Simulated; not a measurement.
# H on a two-dimensional sheet of WS₂ of the 1H type: a line through an energy map

How does the energy of H on a two-dimensional sheet of WS₂ of the 1H type (3 atoms of substrate and one adsorbate in a 1 × 1 cell) vary with height of H4 above the plane of S2, at position of H4 along the long diagonal of the hexagonal surface cell, from above S2 = 1.22 Å?

Program: an electronic-structure code. Level of theory: DFT PBE+D3(BJ), scalar-relativistic, plane waves, PAW. These are calculated values, not measurements.

25 further runs of the same task are left out: 25 set aside as unsound or not needed.

## Step 1: The structure to begin with

Symmetry: Cm, No. 8, monoclinic system. The conventional cell has a = 5.473 Å, b = 3.160 Å, c = 20.152 Å, α = 90.00°, β = 90.00°, γ = 90.00°. Around W (site symmetry m) lie 2 H at 2.36 Å and 6 S at 2.41 Å. Around S (site symmetry m) lie 1 H at 1.23 Å. S (site symmetry m) has 3 W at 2.41 Å as nearest neighbours. H (site symmetry m) is surrounded by 1 S at 1.23 Å.

Coordinates:

```xyz
4
Lattice="3.1596 0.0000 0.0000 -1.5798 2.7363 0.0000 0.0000 0.0000 20.1519" Properties=species:S:1:pos:R:3 pbc="T T T"
W     0.0000    0.0000    5.5759
S     0.0000    1.8242    7.1519
S     0.0000    1.8242    4.0000
H     1.0532    1.2161    7.3019
```

This is the geometry of the first run shown, built on a cell relaxed beforehand with the same method.

## Step 2: What is varied

Atoms count from 1 in the order of the input.

H is moved along a line over the surface and along the normal, above a rigid substrate.

First coordinate, position of H4 along the long diagonal of the hexagonal surface cell, from above S2: 9 values from 0.00 to 4.86 Å, periodic. Second coordinate, height of H4 above the plane of S2: 8 values from −0.30 to 3.11 Å.

Nothing else is relaxed. Points are written as (first, second).

## Step 3: The run at (1.22 Å, 0.15 Å)

A dipole layer in the vacuum cancels the field that periodic copies would set up if the slab's two faces differ.

Input file input.yaml:

```yaml
crystal:
  lattice:
    - [3.1595986028, 0.0, 0.0]
    - [-1.5797993014, 2.7362926558, 0.0]
    - [0.0, 0.0, 20.151882981]
  atoms:
    - { symbol: W, position: [0.0, 0.0, 0.2766958053] }
    - { symbol: S, position: [0.3333333333, 0.6666666667, 0.3548989932] }
    - { symbol: S, position: [0.3333333333, 0.6666666667, 0.1984926175] }
    - { symbol: H, position: [0.5555555556, 0.4444444444, 0.3623424664], spin: 1.0 }
basis:
  ecutwfc: 420
kpoints:
  mp_grid: { grid: [9, 9, 1] }
hamiltonian:
  xc: pbe
  pseudopotentials: { kind: paw, paw: { folder: soft_1 } }
  dispersion: d3bj
scf:
  occupations: { method: gaussian, width: 0.05 }
output:
  forces: true
  eigenvalues: true
  populations: true
magnetization:
  spin_polarized: true
efield:
  axis: 3
  dipole_correction: true
  ramp_width: 0.04
```

Command:

```sh
> dft run input.yaml --threads 1 --pin off --max-ram 3072MiB --backend cpu --events-out ev --progress --plain --runs-dir out
```

The program printed, shortened:

```text
Warning: RAYON_NUM_THREADS=1 ignored (pool sized by the plan → 1); use --threads N
[...]
Pseudopotentials: kind: paw
Pseudopotential: W, paw, valence charge 14, recommended cutoff 420 eV (normal), <dir>
Pseudopotential: S, paw, valence charge 6, recommended cutoff 420 eV (normal), <dir>
Pseudopotential: H, paw, valence charge 1, recommended cutoff 420 eV (normal), <dir>
Functional definition: PBE
[...]
Crystal: 4 atoms, lattice volume = 174.225 Å³
Basis set: ecut = 420 eV, 3367 PW (Γ), exchange–correlation on 48×48×270 points (8 copies of the dense FFT grid, shifted against one another)
Bands: 18, of which v1, the nominal top of the filled ones, is band 14 counted from 1 (13 counted from 0)
Symmetry: 2 space group operations
k-points: 25 of 81 (time reversal used)
[...]
Starting moments: Σ|m| = 1 μB on 1 of 4 sites
[...]
SCF iter   1: F=—  HF=-12206.242483 eV  |F-HF|=—  |Δ(HF+E_count)|=         —  Δρ=2.34e-2 (↑1.52e-2 ↓2.34e-2)  dr2=1.73e0  dr2_m=2.42e-1  M=0.280 μB ∫|m|=0.349 μB  β_m=0.30  ethr=3.10e-3  p=-0.000 e·Å  D=-1.58e-7 V/Å  ΔV_dip=0.00 eV  dr2_dipole=2.13e-2  V_vac-E_F(+/−)=5.16/5.16 eV  [...]
spin=Collinear: LDOS preconditioning applied to the charge; magnetization (m = ρ↑ − ρ↓) channel mixes plain (no charge-response kernel on spin).
[...]
spin-set hold released at iteration 7 (site moments contracting): the magnetisation degrees of freedom join the quasi-Newton model from the next iteration; the mixer history was flushed
[...]
density mixer auto → broyden: no gap read (density of states about μ 0.89 of a free-electron gas's, 12 screened modes)
[...]
WARN: the starting moments were not kept: the SCF closed with an absolute magnetisation of 9.1e-6 μB, where they sum to 1 μB in size (1 site). That is at most 0.1 of that sum. Measured as dr2_m measures the in/out step, that magnetisation stands 1.8e-11 eV from none, at or under the [...]
this state was not tested for a lower state beside it, because the mixer in use, unlike msr1, does not test its closes by its own steps (another_mixer; see scf.mixing.algorithm and scf.lower_state_search)
SCF converged after 19 iterations
Magnetization: -0.0000 μB (13.5000 up, 13.5000 down)
Absolute magnetization: 0.0000 μB (∫|ρ↑−ρ↓|, with the PAW one-centre terms)
Spin contamination: 0.0000 ħ² per cell (⟨S²⟩ above its minimum at these occupations)
Per-site moments (μB) at R_I (Å): [(-4.371119714144848e-6, 0.9732793608159689), (-4.372824904979601e-8, 0.5054551453676434), (-1.1864793401968864e-7, 0.994397054786602), (-6.101875275322297e-7, 0.5054551453676434)]
Free energy (F): -12206.333154 eV
[...]
E sigma→0 (E₀):  -12206.331731 eV
Entropy (-TS):   -0.002846 eV (-0.711 meV/atom)
Fermi energy:    1.419068 eV
Dipole field:    D = 0.027402 V/Å  (p = 0.026383 e·Å, saw-weighted, corrected)
Work function:   Φ+ = 3.5308 eV   Φ− = 4.0830 eV
Levels:          The Fermi level and band energies are counted from a zero that moves with the ramp; work functions are not
[...]
--- Forces (eV/Å), atoms counted from 1 ---
  atom   1  W     -1.01915209     0.58840774    -4.11814584
  atom   2  S     -3.09311511     1.78581084     1.86370073
  atom   3  S     -0.00704589     0.00406795     0.47072065
  atom   4  H      4.11931287    -2.37828640     1.78372021
[...]
--- Band table (eV; the first three rows and the last of 50) ---
  k-point 0 ↑: bands = ["-73.8065", "-38.2198", "-37.9407", "-37.8986", "-16.8818", "-14.0117", "-7.3465", "-4.7587", "-3.2408", "-2.9404", "-2.1968", "-2.0515", "-0.5235", "0.2040", "2.3252", "2.6332", "2.7180", "4.0281"]
[...]
--- Löwdin populations: 4 sites ---
  site symbol       q [e]    m [muB]
     0      W     13.7286    -0.0000
     1      S      5.9588    -0.0000
     2      S      6.0381    -0.0000
     3      H      0.9193    -0.0000
  spilling = 0.013155 (of n_electrons = 27.000000)
```

It took 19 s on 1 thread of Intel Xeon 6975P-C (Granite Rapids), shared host; peak memory 0.5 GiB.

Read from this run: work function 3.53 eV (top face), 4.08 eV (bottom face); dipole along +c 0.026 e·Å per cell.

## Step 4: Point (1.22 Å, 0.61 Å)

input.yaml, as its differences from that of step 3:

```diff
@@ -9,3 +9,3 @@
     - { symbol: S, position: [0.3333333333, 0.6666666667, 0.1984926175] }
-    - { symbol: H, position: [0.5555555556, 0.4444444444, 0.3623424664], spin: 1.0 }
+    - { symbol: H, position: [0.5555555556, 0.4444444444, 0.3851691174], spin: 1.0 }
 basis:
```

Command:

```sh
> dft run input.yaml --threads 1 --pin off --max-ram 3072MiB --backend cpu --events-out ev --progress --plain --runs-dir out
```

The program printed, shortened:

```text
Warning: RAYON_NUM_THREADS=1 ignored (pool sized by the plan → 1); use --threads N
[...]
[... 5 set-up lines as earlier in the session ...]
[...]
Crystal: 4 atoms, lattice volume = 174.225 Å³
Basis set: ecut = 420 eV, 3367 PW (Γ), exchange–correlation on 48×48×270 points (8 copies of the dense FFT grid, shifted against one another)
Bands: 18, of which v1, the nominal top of the filled ones, is band 14 counted from 1 (13 counted from 0)
[... 1 set-up line as earlier in the session ...]
k-points: 25 of 81 (time reversal used)
[...]
Starting moments: Σ|m| = 1 μB on 1 of 4 sites
[...]
Fermi energy:    1.060379 eV
Dipole field:    D = 0.036959 V/Å  (p = 0.035585 e·Å, saw-weighted, corrected)
Work function:   Φ+ = 3.7692 eV   Φ− = 4.5140 eV
Levels:          The Fermi level and band energies are counted from a zero that moves with the ramp; work functions are not
[...]
--- Forces (eV/Å), atoms counted from 1 ---
  atom   1  W     -0.96175263     0.55526814    -3.17690054
  atom   2  S      0.45930285    -0.26517862     1.35841335
  atom   3  S     -0.12549816     0.07245640     0.28813399
  atom   4  H      0.62795194    -0.36254822     1.53035107
[...]
--- Band table (eV; the first three rows and the last of 50) ---
  k-point 0 ↑: bands = ["-73.8729", "-38.2044", "-38.0263", "-37.9680", "-16.1058", "-13.9184", "-7.6369", "-4.0525", "-3.1153", "-3.0350", "-2.0275", "-1.9107", "-0.5988", "0.9145", "2.4201", "2.7727", "2.8277", "3.9765"]
[...]
--- Löwdin populations: 4 sites ---
  site symbol       q [e]    m [muB]
     0      W     13.6902     0.0630
     1      S      5.9671     0.0169
     2      S      6.0578     0.0037
     3      H      0.9551     0.0182
  spilling = 0.012218 (of n_electrons = 27.000000)
```

Run time: 22 s. Hardware: 1 thread of Intel Xeon 6975P-C (Granite Rapids), shared host; peak memory 0.49 GiB.

This gives work function 3.77 eV (top face), 4.51 eV (bottom face); dipole along +c 0.036 e·Å per cell.

## Step 5: Grid point (1.22 Å, 1.06 Å)

input.yaml, as its differences from that of step 4:

```diff
@@ -9,3 +9,3 @@
     - { symbol: S, position: [0.3333333333, 0.6666666667, 0.1984926175] }
-    - { symbol: H, position: [0.5555555556, 0.4444444444, 0.3851691174], spin: 1.0 }
+    - { symbol: H, position: [0.5555555556, 0.4444444444, 0.4074995368], spin: 1.0 }
 basis:
```

Command:

```sh
> dft run input.yaml --threads 1 --pin off --max-ram 3072MiB --backend cpu --events-out ev --progress --plain --runs-dir out
```

The program printed, shortened:

```text
[...]
WARN: the starting moments were not kept: the SCF closed with an absolute magnetisation of 7.2e-5 μB, where they sum to 1 μB in size (1 site). That is at most 0.1 of that sum. Measured as dr2_m measures the in/out step, that magnetisation stands 1.1e-9 eV from none, at or under the [...]
this state was not tested for a lower state beside it, because the mixer in use, unlike msr1, does not test its closes by its own steps (another_mixer; see scf.mixing.algorithm and scf.lower_state_search)
SCF converged after 22 iterations
Magnetization: 0.0001 μB (13.5000 up, 13.5000 down)
Absolute magnetization: 0.0001 μB (∫|ρ↑−ρ↓|, with the PAW one-centre terms)
Spin contamination: 0.0000 ħ² per cell (⟨S²⟩ above its minimum at these occupations)
Per-site moments (μB) at R_I (Å): [(2.3624822450299843e-5, 0.994397054786602), (1.3061309089902609e-6, 0.665465213650118), (1.7945516400787875e-6, 0.994397054786602), (1.594022847393159e-5, 0.665465213650118)]
Free energy (F): -12207.541043 eV
[...]
E sigma→0 (E₀):  -12207.539918 eV
Entropy (-TS):   -0.002250 eV (-0.563 meV/atom)
Fermi energy:    0.786012 eV
Dipole field:    D = 0.019203 V/Å  (p = 0.018489 e·Å, saw-weighted, corrected)
Work function:   Φ+ = 4.2772 eV   Φ− = 4.6641 eV
Levels:          The Fermi level and band energies are counted from a zero that moves with the ramp; work functions are not
[...]
--- Forces (eV/Å), atoms counted from 1 ---
  atom   1  W     -0.65763651     0.37968661    -1.33897280
  atom   2  S      1.33238494    -0.76925280     1.62511045
  atom   3  S     -0.07720612     0.04457497    -0.04866899
  atom   4  H     -0.59754176     0.34499089    -0.23746393
[...]
--- Band table (eV; the first three rows and the last of 50) ---
  k-point 0 ↑: bands = ["-74.1505", "-38.4451", "-38.2867", "-38.2349", "-15.6801", "-13.9319", "-7.6402", "-4.0151", "-3.2417", "-3.2218", "-2.0671", "-2.0250", "-0.8934", "1.5858", "2.3425", "2.6577", "2.6790", "3.2539"]
[...]
--- Löwdin populations: 4 sites ---
  site symbol       q [e]    m [muB]
     0      W     13.6426     0.0000
     1      S      5.9503     0.0000
     2      S      6.0792     0.0000
     3      H      1.0371     0.0000
  spilling = 0.010770 (of n_electrons = 27.000000)
```

Run time: 26 s. Hardware: 1 thread of Intel Xeon 6975P-C (Granite Rapids), shared host; peak memory 0.49 GiB.

From the log: work function 4.28 eV (top face), 4.66 eV (bottom face); dipole along +c 0.018 e·Å per cell.

## Step 6: A further run, with the input changed

input.yaml, as its differences from that of step 5:

```diff
@@ -13,3 +13,3 @@
 kpoints:
-  mp_grid: { grid: [9, 9, 1] }
+  mp_grid: { grid: [1, 1, 1] }
 hamiltonian:
@@ -20,2 +20,3 @@
   occupations: { method: gaussian, width: 0.05 }
+  max_iter: 80
 output:
@@ -23,3 +24,2 @@
   eigenvalues: true
-  populations: true
 magnetization:
```

Command:

```sh
> dft run input.yaml --threads 1 --pin off --max-ram 3072MiB --backend cpu --events-out ev --progress --plain --runs-dir out
```

The program printed, shortened:

```text
Warning: RAYON_NUM_THREADS=1 ignored (pool sized by the plan → 1); use --threads N
[...]
[... 5 set-up lines as earlier in the session ...]
[...]
Crystal: 4 atoms, lattice volume = 174.225 Å³
Basis set: ecut = 420 eV, 3367 PW (Γ), exchange–correlation on 48×48×270 points (8 copies of the dense FFT grid, shifted against one another)
Bands: 18, of which v1, the nominal top of the filled ones, is band 14 counted from 1 (13 counted from 0)
[... 1 set-up line as earlier in the session ...]
k-points: 1
[...]
Starting moments: Σ|m| = 1 μB on 1 of 4 sites
[...]
Per-site moments (μB) at R_I (Å): [(0.3499962966172677, 0.994397054786602), (0.11344656073992715, 0.665465213650118), (-0.024902193231608204, 0.994397054786602), (0.12724691912909247, 0.665465213650118)]
Free energy (F): -12198.077786 eV
[...]
E sigma→0 (E₀):  -12198.077786 eV
Fermi energy:    1.366145 eV
Dipole field:    D = 0.066210 V/Å  (p = 0.063749 e·Å, saw-weighted, corrected)
Work function:   Φ+ = 3.6623 eV   Φ− = 4.9966 eV
Levels:          The Fermi level and band energies are counted from a zero that moves with the ramp; work functions are not
[...]
--- Forces (eV/Å), atoms counted from 1 ---
  atom   1  W     -1.62396808     0.93759841    -0.02831436
  atom   2  S      3.33080755    -1.92304264    -4.00954032
  atom   3  S     -0.01592421     0.00919384     2.65137803
  atom   4  H     -1.69092114     0.97625378     1.38646655
[...]
--- Band table (eV) ---
  k-point 0 ↑: bands = ["-72.8786", "-37.3790", "-37.2237", "-37.0871", "-16.4504", "-14.7972", "-8.1601", "-4.6036", "-3.4376", "-3.3351", "-2.5019", "-2.3818", "-1.0509", "0.8136", "1.9632", "2.2626", "2.2928", "2.5378"]
[...]
```

Wall time 1.9 s (1 thread of Intel Xeon 6975P-C (Granite Rapids), shared host); peak memory 0.38 GiB.

## Step 7: Can this result be trusted?

The run converged and reported no error, with warnings (stability check not made). It gives a largest force of 5.6 eV/Å, far from the sound run.

In the input, kpoints.mp_grid.grid is [1, 1, 1]. Band dispersion is ignored when only one k-point is used.

The way back: set kpoints.mp_grid.grid to [9, 9, 1].

| run | ending | energy change | gap (eV) | abs. moment (μB) | force (eV/Å) | cycles | time |
| --- | --- | --- | --- | --- | --- | --- | --- |
| step 5 | converged | 0 | 0.00 | 0.00 | 2.24 | 22 | 26 s |
| altered | converged | +2.37 eV/atom | 1.11 | 1.15 | 5.56 | 18 | 1.9 s |

Changing the k-point mesh moves the energy by +2.37 eV/atom, and a gap of 1.11 eV opens on the mesh, the absolute moment goes from 0.00 to 1.15 μB and the largest force goes from 2.24 to 5.56 eV/Å. The energy is not variational in the mesh, so the sign tells nothing. The moments differ too, so a change of magnetic state is mixed in. A gap read on a mesh depends on which points the mesh holds, and a coarse mesh shifts the density too. Cost: 18 SCF cycles against 22, 1.9 s against 26 s.

## Step 8: Point (1.22 Å, 1.51 Å)

input.yaml, as its differences from that of step 5:

```diff
@@ -9,3 +9,3 @@
     - { symbol: S, position: [0.3333333333, 0.6666666667, 0.1984926175] }
-    - { symbol: H, position: [0.5555555556, 0.4444444444, 0.4074995368], spin: 1.0 }
+    - { symbol: H, position: [0.5555555556, 0.4444444444, 0.4298299563], spin: 1.0 }
 basis:
```

Command:

```sh
> dft run input.yaml --threads 1 --pin off --max-ram 3072MiB --backend cpu --events-out ev --progress --plain --runs-dir out
```

The program printed, shortened:

```text
Warning: RAYON_NUM_THREADS=1 ignored (pool sized by the plan → 1); use --threads N
[...]
[... 5 set-up lines as earlier in the session ...]
[...]
Crystal: 4 atoms, lattice volume = 174.225 Å³
Basis set: ecut = 420 eV, 3367 PW (Γ), exchange–correlation on 48×48×270 points (8 copies of the dense FFT grid, shifted against one another)
Bands: 18, of which v1, the nominal top of the filled ones, is band 14 counted from 1 (13 counted from 0)
[... 1 set-up line as earlier in the session ...]
k-points: 25 of 81 (time reversal used)
[...]
Starting moments: Σ|m| = 1 μB on 1 of 4 sites
[...]
Fermi energy:    0.295487 eV
Dipole field:    D = -0.012006 V/Å  (p = -0.011560 e·Å, saw-weighted, corrected)
Work function:   Φ+ = 5.1357 eV   Φ− = 4.8938 eV
Levels:          The Fermi level and band energies are counted from a zero that moves with the ramp; work functions are not
[...]
--- Forces (eV/Å), atoms counted from 1 ---
  atom   1  W     -0.21167516     0.12221071    -0.16445526
  atom   2  S      0.36209892    -0.20905791     0.67701358
  atom   3  S     -0.03203440     0.01849507    -0.09691519
  atom   4  H     -0.11840472     0.06836100    -0.41569831
[...]
--- Band table (eV; the first three rows and the last of 50) ---
  k-point 0 ↑: bands = ["-74.4984", "-38.7969", "-38.6156", "-38.5919", "-15.6028", "-13.9806", "-7.5638", "-4.2436", "-3.4661", "-3.4590", "-2.2501", "-2.2265", "-1.3779", "0.9713", "2.2188", "2.2373", "2.4217", "2.4387"]
[...]
--- Löwdin populations: 4 sites ---
  site symbol       q [e]    m [muB]
     0      W     13.6047     0.1682
     1      S      5.9976     0.0557
     2      S      6.0891     0.0328
     3      H      1.0489     0.5885
  spilling = 0.009616 (of n_electrons = 27.000000)
```

Wall time 19 s (1 thread of Intel Xeon 6975P-C (Granite Rapids), shared host); peak memory 0.49 GiB.

This gives work function 5.14 eV (top face), 4.89 eV (bottom face); dipole along +c -0.012 e·Å per cell.

## Step 9: Point (1.22 Å, 1.91 Å)

input.yaml, as its differences from that of step 8:

```diff
@@ -9,3 +9,3 @@
     - { symbol: S, position: [0.3333333333, 0.6666666667, 0.1984926175] }
-    - { symbol: H, position: [0.5555555556, 0.4444444444, 0.4298299563], spin: 1.0 }
+    - { symbol: H, position: [0.5555555556, 0.4444444444, 0.449679218], spin: 1.0 }
 basis:
```

Command:

```sh
> dft run input.yaml --threads 1 --pin off --max-ram 3072MiB --backend cpu --events-out ev --progress --plain --runs-dir out
```

The program printed, shortened:

```text
Warning: RAYON_NUM_THREADS=1 ignored (pool sized by the plan → 1); use --threads N
[...]
[... 5 set-up lines as earlier in the session ...]
[...]
Crystal: 4 atoms, lattice volume = 174.225 Å³
Basis set: ecut = 420 eV, 3367 PW (Γ), exchange–correlation on 48×48×270 points (8 copies of the dense FFT grid, shifted against one another)
Bands: 18, of which v1, the nominal top of the filled ones, is band 14 counted from 1 (13 counted from 0)
[... 1 set-up line as earlier in the session ...]
k-points: 25 of 81 (time reversal used)
[...]
Starting moments: Σ|m| = 1 μB on 1 of 4 sites
[...]
Fermi energy:    0.399414 eV
Dipole field:    D = -0.020673 V/Å  (p = -0.019904 e·Å, saw-weighted, corrected)
Work function:   Φ+ = 5.1225 eV   Φ− = 4.7060 eV
Levels:          The Fermi level and band energies are counted from a zero that moves with the ramp; work functions are not
[...]
--- Forces (eV/Å), atoms counted from 1 ---
  atom   1  W     -0.06437357     0.03716610     0.01082947
  atom   2  S      0.03939570    -0.02274512     0.11428990
  atom   3  S     -0.00496603     0.00286714    -0.03681453
  atom   4  H      0.02992039    -0.01727455    -0.08837339
[...]
--- Band table (eV; the first three rows and the last of 50) ---
  k-point 0 ↑: bands = ["-74.5587", "-38.8386", "-38.6560", "-38.6522", "-15.5069", "-13.8876", "-7.3069", "-4.1452", "-3.4574", "-3.4542", "-2.2231", "-2.2111", "-1.6867", "0.0746", "2.2659", "2.2813", "2.4213", "2.4246"]
[...]
--- Löwdin populations: 4 sites ---
  site symbol       q [e]    m [muB]
     0      W     13.5843     0.0907
     1      S      6.0479     0.0462
     2      S      6.0916     0.0142
     3      H      1.0316     0.8357
  spilling = 0.009058 (of n_electrons = 27.000000)
```

It took 20 s on 1 thread of Intel Xeon 6975P-C (Granite Rapids), shared host; peak memory 0.49 GiB.

This gives gap on the mesh 0.65 eV (a mesh can miss band crossings, so it may be none); dipole along +c -0.020 e·Å per cell.

(Continued in part 2 of 2.)
